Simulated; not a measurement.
# SnSb: the cost of one run

Program: an electronic-structure code. Level of theory: DFT PBEsol, scalar-relativistic, plane waves, PAW. These are calculated values, not measurements.

### 1 The structure to begin with

The structure is tetragonal, space group P4/mmm (No. 123). Conventional cell: a = 3.100 Å, b = 3.100 Å, c = 6.062 Å, α = 90.00°, β = 90.00°, γ = 90.00°. Sn (site symmetry 4/mmm) has 2 Sb at 3.03 Å and 4 Sn at 3.10 Å as nearest neighbours. Sb (site symmetry 4/mmm) is surrounded by 2 Sn at 3.03 Å and 4 Sb at 3.10 Å.

Coordinates:

```cif
data_structure
_symmetry_space_group_name_H-M 'P 1'
_symmetry_Int_Tables_number 1
_cell_length_a 3.0998
_cell_length_b 3.0998
_cell_length_c 6.0622
_cell_angle_alpha 90.000
_cell_angle_beta 90.000
_cell_angle_gamma 90.000
_cell_volume 58.25
loop_
_atom_site_label
_atom_site_type_symbol
_atom_site_fract_x
_atom_site_fract_y
_atom_site_fract_z
_atom_site_occupancy
Sn1 Sn 0.00000 0.00000 0.00000 1
Sb1 Sb 0.00000 0.00000 0.50000 1
```

The structure comes from the Materials Project (structure only).

### 2 A change within a subgroup

What differs from the listed cell: strain xx, yy, zz, yz, xz, xy = +4.8, +4.8, -1.2, -0.1, +0.1, +0.6 %; atoms moved by 0.03 Å root mean square, at most 0.03 Å.

input.yaml

```yaml
crystal:
  lattice:
    - [3.2493210353, 0.0198080188, 0.0024178802]
    - [0.0198080188, 3.2493210353, -0.0024178802]
    - [0.0047284825, -0.0047284825, 5.9907447807]
  atoms:
    - { symbol: Sn, position: [0.0068433078, 0.0068433078, 0.0] }
    - { symbol: Sb, position: [-0.0068433078, -0.0068433078, 0.5] }
basis:
  ecutwfc: 420
kpoints:
  mp_grid: { grid: [12, 12, 6] }
hamiltonian:
  xc: pbesol
scf:
  occupations: { method: gaussian, width: 0.1 }
output:
  forces: true
  stress: true
  eigenvalues: true
  populations: true
```

Started as:

```bash
$ dft run input.yaml --threads 1 --pin off --max-ram 1331MiB --backend cpu --events-out ev --progress --plain --runs-dir out
```

Q: Estimate wall time and peak memory on 1 thread of an x86-64 CPU, shared host.

About 62 s, with a peak of 0.58 GiB.
